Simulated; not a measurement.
# SrAl2Ga2: the cost of one run

Method: DFT PBE, scalar-relativistic, plane waves, PAW.

## Step 1: The structure to begin with

It takes space group P4mm (No. 99, tetragonal). Conventional cell: a = 4.360 Å, b = 4.360 Å, c = 26.730 Å, α = 90.00°, β = 90.00°, γ = 90.00°. Ga (site symmetry 4mm) is surrounded by 4 Al at 2.63 Å. Al (site symmetry 2mm) is surrounded by 4 Ga at 2.63 Å. Ga (site symmetry 4mm) is surrounded by 1 Ga at 2.55 Å and 4 Al at 2.63 Å. Sr (site symmetry 4mm) is surrounded by 8 Ga at 3.34 Å and 8 Al at 3.51 Å. Around Sr (site symmetry 4mm) lie 4 Ga at 3.34 Å and 4 Al at 3.51 Å.

As a file:

```
CELL_PARAMETERS angstrom
4.35968 0.00000 0.00000
0.00000 4.35968 0.00000
0.00000 0.00000 26.73036
ATOMIC_POSITIONS crystal
Ga 0.50000 0.50000 0.31799
Al 0.50000 0.00000 0.37321
Al 0.00000 0.50000 0.37321
Ga 0.00000 0.00000 0.42843
Sr 0.50000 0.50000 0.47614
Ga 0.00000 0.00000 0.52386
Al 0.00000 0.50000 0.57908
Al 0.50000 0.00000 0.57908
Ga 0.50000 0.50000 0.63429
Sr 0.00000 0.00000 0.68201
```

Slab cut from the bulk at the bulk's listed lattice constants, lower half held.

## Step 2: Relaxing the atoms

input.yaml reads:

```yaml
crystal:
  lattice:
    - [4.35968266, 0.0, 0.0]
    - [0.0, 4.35968266, 0.0]
    - [0.0, 0.0, 26.7303632323]
  atoms:
    - { symbol: Ga, position: [0.5, 0.5, 0.3179904413] }
    - { symbol: Al, position: [0.5, 0.0, 0.3732091854] }
    - { symbol: Al, position: [0.0, 0.5, 0.3732091854] }
    - { symbol: Ga, position: [0.0, 0.0, 0.4284279294] }
    - { symbol: Sr, position: [0.5, 0.5, 0.4761426466] }
    - { symbol: Ga, position: [0.0, 0.0, 0.5238573534] }
    - { symbol: Al, position: [0.0, 0.5, 0.5790760975] }
    - { symbol: Al, position: [0.5, 0.0, 0.5790760975] }
    - { symbol: Ga, position: [0.5, 0.5, 0.6342948519] }
    - { symbol: Sr, position: [0.0, 0.0, 0.6820095587] }
basis:
  ecutwfc: 420
  fft_grid_basis: typed
kpoints:
  mp_grid: { grid: [6, 6, 1] }
hamiltonian:
  xc: pbe
scf:
  occupations: { method: gaussian, width: 0.1 }
output:
  forces: true
  eigenvalues: true
efield:
  axis: 3
  dipole_correction: true
  ramp_width: 0.04
relax:
  adjacent_minimum: "off"
  f_tol: 0.04
  max_steps: 40
  constraints: [{ sites: [0, 1, 2, 3, 4] }]
```

Started as:

```
> dft run input.yaml --threads 1 --pin off --max-ram 2211MiB --backend cpu --events-out ev --progress --plain --runs-dir out
```

What time and memory should one allow on 1 thread of Intel Xeon 6975P-C (Granite Rapids), shared host?

About 48 s, with a peak of 0.67 GiB.
